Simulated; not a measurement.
# Be12Fe: the cost of one run

Method: DFT PBE, scalar-relativistic, plane waves, PAW.

### Step 1. The structure to begin with

The structure is tetragonal, space group I4/mmm (No. 139). The conventional cell has a = 7.170 Å, b = 7.170 Å, c = 4.124 Å, α = 90.00°, β = 90.00°, γ = 90.00°. Be (site symmetry 2/m) has 10 Be at 2.06 to 2.18 Å as nearest neighbours. Be (site symmetry m2m) has 13 Be at 2.18 to 2.58 Å and 1 Fe at 2.49 Å as nearest neighbours. Be (site symmetry m2m) is surrounded by 10 Be at 2.08 to 2.33 Å. Fe (site symmetry 4/mmm) has 20 Be at 2.49 to 2.74 Å as nearest neighbours.

Structure file:

```
CELL_PARAMETERS angstrom
0.00000 0.00000 4.12413
-3.58493 3.58493 2.06207
-3.58493 -3.58493 2.06207
ATOMIC_POSITIONS crystal
Be 0.00000 0.00000 0.50000
Be 0.50000 0.00000 0.50000
Be 0.50000 0.50000 0.00000
Be 0.00000 0.50000 0.00000
Be 0.00000 0.34667 0.65333
Be 0.00000 0.65333 0.34667
Be 0.65333 0.34667 0.34667
Be 0.34667 0.65333 0.65333
Be 0.50000 0.78647 0.21353
Be 0.50000 0.21353 0.78647
Be 0.71353 0.78647 0.78647
Be 0.28647 0.21353 0.21353
Fe 0.00000 0.00000 0.00000
```

The structure comes from the Materials Project (structure only).

### Step 2. Ground state at the listed geometry

File input.yaml:

```yaml
crystal:
  lattice:
    - [0.0, 0.0, 4.12413039]
    - [-3.5849272475, 3.5849272475, 2.062065195]
    - [-3.5849272475, -3.5849272475, 2.062065195]
  atoms:
    - { symbol: Be, position: [0.0, 0.0, 0.5] }
    - { symbol: Be, position: [0.5, 0.0, 0.5] }
    - { symbol: Be, position: [0.5, 0.5, 0.0] }
    - { symbol: Be, position: [0.0, 0.5, 0.0] }
    - { symbol: Be, position: [0.0, 0.34667066, 0.65332934] }
    - { symbol: Be, position: [0.0, 0.65332934, 0.34667066] }
    - { symbol: Be, position: [0.65332934, 0.34667066, 0.34667066] }
    - { symbol: Be, position: [0.34667066, 0.65332934, 0.65332934] }
    - { symbol: Be, position: [0.5, 0.7864676, 0.2135324] }
    - { symbol: Be, position: [0.5, 0.2135324, 0.7864676] }
    - { symbol: Be, position: [0.7135324, 0.7864676, 0.7864676] }
    - { symbol: Be, position: [0.2864676, 0.2135324, 0.2135324] }
    - { symbol: Fe, position: [0.0, 0.0, 0.0], spin: -4.0 }
magnetization:
  spin_polarized: true
basis:
  ecutwfc: 420
  fft_grid_basis: typed
kpoints:
  mp_grid: { grid: [10, 10, 10] }
hamiltonian:
  xc: pbe
  pseudopotentials: { kind: paw }
scf:
  occupations: { method: gaussian, width: 0.05 }
output:
  forces: true
  stress: true
  eigenvalues: true
  bader: true
  write_density: true
  volumetric_format: npy
  populations: true
  elf: true
```

The run is started by

```sh
dft run input.yaml --threads 4 --pin off --max-ram 8192MiB --backend cpu --events-out ev --progress --plain --runs-dir out
```

**Question.** How long does this run take on 4 threads of Arm Neoverse N1, shared host, and how much memory does it need?

About 3.5 min, with a peak of 0.86 GiB.
